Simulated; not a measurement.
# LaF: a trial structure relaxed, part 2 of 2

Aim: relax a trial structure of LaF and see where it ends.

DFT PBE, scalar-relativistic, plane waves, PAW. Earlier steps stand in the parts before.

### Step 4. Full relaxation

The end of the coarse run is made exact in the group found at a tolerance of 0.06 Å and reduced to its primitive cell.

input.yaml

```yaml
crystal:
  lattice:
    - [0.0, 2.6717796172, 2.6717796172]
    - [2.6717796172, 0.0, 2.6717796172]
    - [2.6717796172, 2.6717796172, 0.0]
  atoms:
    - { symbol: La, position: [0.0, 0.0, 0.0] }
    - { symbol: F, position: [0.5, 0.5, 0.5] }
basis:
  ecutwfc: 420
kpoints:
  mp_grid: { grid: [18, 18, 18] }
hamiltonian:
  xc: pbe
scf:
  occupations: { method: gaussian, width: 0.1 }
output:
  forces: true
  stress: true
  eigenvalues: true
  write_density: true
  write_potential: true
  elf: true
  volumetric_format: npy
relax:
  adjacent_minimum: "off"
  f_tol: 0.01
  max_steps: 80
  cell: { stress_tol: 0.05 }
```

The run is started by

```
$ dft run input.yaml --threads 1 --pin off --max-ram 2560MiB --backend cpu --events-out ev --progress --plain --runs-dir out
```

Output, cut to the lines that bear on the results:

```text
Warning: RAYON_NUM_THREADS=1 ignored (pool sized by the plan → 1); use --threads N
[...]
Pseudopotentials: kind: paw
Pseudopotential: La, paw, valence charge 11, recommended cutoff 420 eV (normal), La.paw
Pseudopotential: F, paw, valence charge 7, recommended cutoff 420 eV (normal), F.paw
Functional definition: PBE
[...]
Crystal: 2 atoms, lattice volume = 38.144 Å³
Basis set: ecut = 420 eV, 725 PW (Γ), exchange–correlation on 54×54×54 points (8 copies of the dense FFT grid, shifted against one another)
Bands: 13, of which v1, the nominal top of the filled ones, is band 9 counted from 1 (8 counted from 0)
Symmetry: 48 space group operations
Space group: Fm-3m (ITA 225), of the structure as read, at distance tolerance 3.4e-5 Å
k-points: 195 of 5832
[...]
SCF iter   1: F=—  HF=-7060.425288 eV  |F-HF|=—  |Δ(HF+E_count)|=         —  Δρ=4.41e-3  dr2=6.69e-3  ethr=1.77e-3  ⟨swp⟩=4.0  Hψ=10762  notcnv=0
[...]
--- Stress (GPa, compression-positive) ---
       -0.041894       0.000000      -0.000000
        0.000000      -0.041894       0.000000
       -0.000000       0.000000      -0.041894
  P = ⅓ Tr σ = -0.0419 GPa (-0.419 kbar)
--- Band table (eV; the first three rows and the last of 195) ---
  k-point 0: bands = ["-19.7788", "-12.4161", "-2.8334", "-2.8334", "-2.8334", "6.0797", "6.0797", "6.0797", "12.4201", "14.2672", "14.2672", "14.2672", "14.5057"]
[...]
--- Relaxed structure (3 steps of the walk, 2 accepted, 1 SCFs on fresh bases) ---
  F+E_penalty+E_count = -7060.42635538 eV   max|allowed force component| = 5.949e-30 eV/Å   (the final SCF, on the basis selected at the relaxed cell)
  cell:  # Å, volume = 37.8271 Å³
    - [1.528611609868677e-34, 2.664348275753453, 2.664348275753453]
    - [2.664348275753453, 3.566760423026913e-34, 2.664348275753453]
    - [2.664348275753453, 2.664348275753453, -4.0762976263164716e-34]
  atoms:
    - { symbol: La, position: [-1.6390040828308526e-46, 1.6936375522585477e-46, 1.6936375522585477e-46] }
    - { symbol: F, position: [0.5, 0.5, 0.5] }
```

Wall time 14 s (1 thread of Intel Xeon 6975P-C (Granite Rapids), shared host); peak memory 0.46 GiB.

Relaxation path:

| step | energy from step 1 (eV/cell) | largest force component (eV/Å) | pressure (GPa) | volume (Å³) |
| --- | --- | --- | --- | --- |
| 1 | 0.0000 | 0.0000 | -0.57 | 38.14 |
| 2 | -0.0013 | 0.0000 | 0.60 | 37.50 |
| 3 | -0.0012 | 0.0000 | -0.01 | 37.83 |
| 4 | -0.0006 | 0.0000 | -0.04 | 37.83 |

Step 1 is the start. Step 4 repeats the geometry before it on a plane-wave basis chosen anew for that cell, so its energy need not be comparable with the rows above. Step 2 was tried and not accepted. The walk judges its steps with a correction for the finite basis (Pulay term) that this column leaves out, so accepted steps can climb here and lower ones be refused.

Lengths and angles in the start's conventional setting:

|  | before | after | change |
| --- | --- | --- | --- |
| a (Å) | 5.344 | 5.329 | -0.3 % |
| b (Å) | 5.344 | 5.329 | -0.3 % |
| c (Å) | 5.344 | 5.329 | -0.3 % |
| volume (Å³/atom) | 19.07 | 18.91 | -0.8 % |
| shortest distance (Å) | 2.672 | 2.664 | -0.3 % |
| space group (0.01 Å) | Fm-3m | Fm-3m | same |

The run keeps the 48 symmetry operations of the start, so it could not have lowered the symmetry.

The maps below are laid out on this run's own conventional cell (a, b, c = 5.329, 5.329, 5.329 Å).

Density in a lattice plane of the grid's cell (edges 5.33 and 5.33 Å, at 0.000 of the third edge), which holds La and F.

Ten even steps from ' ' (0.09 e/Å³) to '@' (12.73 e/Å³):
```
........            ::++##++::            ......
......                ::::::                ....
                                                
                                                
                                                
                                                
                                                
::::                ..........                ::
##++::            ..............            ::++
@@%%--..          ..............          ..--%%
##++::            ..............            ::++
::::                ..........                ::
                                                
                                                
                                                
                                                
                                                
......                ::::::                ....
........            ::++##++::            ......
........          ..--%%@@%%--..          ......
```
Columns run along the first of these edges and rows up along the second, over one cell in 24 and 20 even steps from the bottom left corner. Atoms in the plane (fractional): La at (0.00, 0.00), La at (0.50, 0.50), F at (0.00, 0.50), F at (0.50, 0.00).

ELF in the same plane.

Values, 12 rows by 12 columns:
```
0.41 0.74 0.73 0.12 0.34 0.79 0.78 0.79 0.34 0.12 0.73 0.74
0.75 0.73 0.43 0.09 0.09 0.34 0.49 0.34 0.09 0.09 0.43 0.73
0.14 0.12 0.09 0.08 0.09 0.12 0.14 0.12 0.09 0.08 0.09 0.12
0.49 0.34 0.09 0.09 0.43 0.73 0.75 0.73 0.43 0.09 0.09 0.34
0.78 0.79 0.34 0.12 0.73 0.74 0.41 0.74 0.73 0.12 0.34 0.79
0.42 0.78 0.49 0.14 0.75 0.41 0.02 0.41 0.75 0.14 0.49 0.78
0.78 0.79 0.34 0.12 0.73 0.74 0.41 0.74 0.73 0.12 0.34 0.79
0.49 0.34 0.09 0.09 0.43 0.73 0.75 0.73 0.43 0.09 0.09 0.34
0.14 0.12 0.09 0.08 0.09 0.12 0.14 0.12 0.09 0.08 0.09 0.12
0.75 0.73 0.43 0.09 0.09 0.34 0.49 0.34 0.09 0.09 0.43 0.73
0.41 0.74 0.73 0.12 0.34 0.79 0.78 0.79 0.34 0.12 0.73 0.74
0.02 0.41 0.75 0.14 0.49 0.78 0.42 0.78 0.49 0.14 0.75 0.41
```
Columns run along the first of these edges and rows up along the second, over one cell in 12 and 12 even steps from the bottom left corner. Atoms in the plane (fractional): La at (0.00, 0.00), La at (0.50, 0.50), F at (0.00, 0.50), F at (0.50, 0.00).

Both are smooth fields of the valence electrons: close to the nuclei they are not physical.

The highest ELF values outside the cores: 0.81 in the shell around F, 0.6 Å from F; 0.69 between the atoms, 2.1 Å from La.

### Step 5. Changing settings: occupations.method cold, occupations.width 0.001

input.yaml

```yaml
crystal:
  lattice:
    - [0.0, 2.6643482758, 2.6643482758]
    - [2.6643482758, 0.0, 2.6643482758]
    - [2.6643482758, 2.6643482758, 0.0]
  atoms:
    - { symbol: La, position: [0.0, 0.0, 0.0] }
    - { symbol: F, position: [0.5, 0.5, 0.5] }
basis:
  ecutwfc: 420
kpoints:
  mp_grid: { grid: [18, 18, 18] }
hamiltonian:
  xc: pbe
scf:
  occupations: { method: cold, width: 0.001 }
output:
  forces: true
  eigenvalues: true
  stress: true
```

The run is started by

```
$ dft run input.yaml --threads 1 --pin off --max-ram 2560MiB --backend cpu --events-out ev --progress --plain --runs-dir out
```

Output, cut to the lines that bear on the results:

```text
Warning: RAYON_NUM_THREADS=1 ignored (pool sized by the plan → 1); use --threads N
[...]
[... 4 set-up lines as earlier in the session ...]
[...]
Crystal: 2 atoms, lattice volume = 37.827 Å³
Basis set: ecut = 420 eV, 725 PW (Γ), exchange–correlation on 54×54×54 points (8 copies of the dense FFT grid, shifted against one another)
Bands: 13, of which v1, the nominal top of the filled ones, is band 9 counted from 1 (8 counted from 0)
[... 2 set-up lines as earlier in the session ...]
k-points: 195 of 5832
[...]
SCF iter   1: F=—  HF=-7060.423214 eV  |F-HF|=—  |Δ(HF+E_count)|=         —  Δρ=4.51e-3  dr2=6.91e-3  ethr=1.77e-3  ⟨swp⟩=4.1  Hψ=11479  notcnv=0
[...]
SCF converged after 7 iterations
Stability not checked: this state was not tested for a lower state beside it, because cold or Methfessel-Paxton smearing, or corrected tetrahedra, fill the levels in a way that the test cannot read (fill_not_monotonic; see scf.lower_state_search)
Free energy (F): -7060.423602 eV
[...]
E sigma→0 (E₀):  -7060.423602 eV
Entropy (-TS):   -0.000003 eV (-0.001 meV/atom)
Fermi energy:    13.643659 eV
[...]
--- Forces (eV/Å), atoms counted from 1 ---
  atom   1  La    -0.00000000     0.00000000     0.00000000
  atom   2  F      0.00000000    -0.00000000     0.00000000
[...]
--- Stress (GPa, compression-positive) ---
       -0.065418       0.000000      -0.000000
        0.000000      -0.065418       0.000000
       -0.000000       0.000000      -0.065418
  P = ⅓ Tr σ = -0.0654 GPa (-0.654 kbar)
--- Band table (eV; the first three rows and the last of 195) ---
  k-point 0: bands = ["-19.7792", "-12.4167", "-2.8337", "-2.8337", "-2.8337", "6.0791", "6.0791", "6.0791", "12.4201", "14.2671", "14.2671", "14.2671", "14.5052"]
[...]
```

Wall time 3.2 s (1 thread of Intel Xeon 6975P-C (Granite Rapids), shared host); peak memory 0.43 GiB.

| run | ending | energy change | pressure (GPa) | gap (eV) | force (eV/Å) | cycles | time |
| --- | --- | --- | --- | --- | --- | --- | --- |
| step 4 | converged | 0 | 0.0 | 0.00 | 0.00 | - | 14 s |
| variant | converged | 0.0 meV/atom (σ→0) | -0.1 | 0.00 | 0.00 | 7 | 3.2 s |

Changing the smearing hardly moves the energy: 0.0 meV/atom.

### Step 6. Summary of results

This closing draws on all 2 parts. Changes of volume or cell count from the first structure of part 1.

| quantity | value |
| --- | --- |
| symmetry at the end (tolerance 0.05 Å) | space group Fm-3m (No. 225) |
| conventional cell | a = 5.329 Å, b = 5.329 Å, c = 5.329 Å, α = 90.00°, β = 90.00°, γ = 90.00° |
| volume | 18.91 Å³/atom |
| energy over the elements (uncorrected; H, N, O, F and Cl as molecules) | -2.37 eV/atom |
| gap on the mesh | none (metal) |

In words: The space group Fm-3m (No. 225) is kept, and the volume per atom shrinks by 12.0 % from the first guess. A negative formation energy is needed for stability but isn't enough; other structures and compounds were not set against it here. No finished test with a distortion of lower symmetry is shown, so the end may be a saddle point. The runs treat La without spin-orbit coupling.
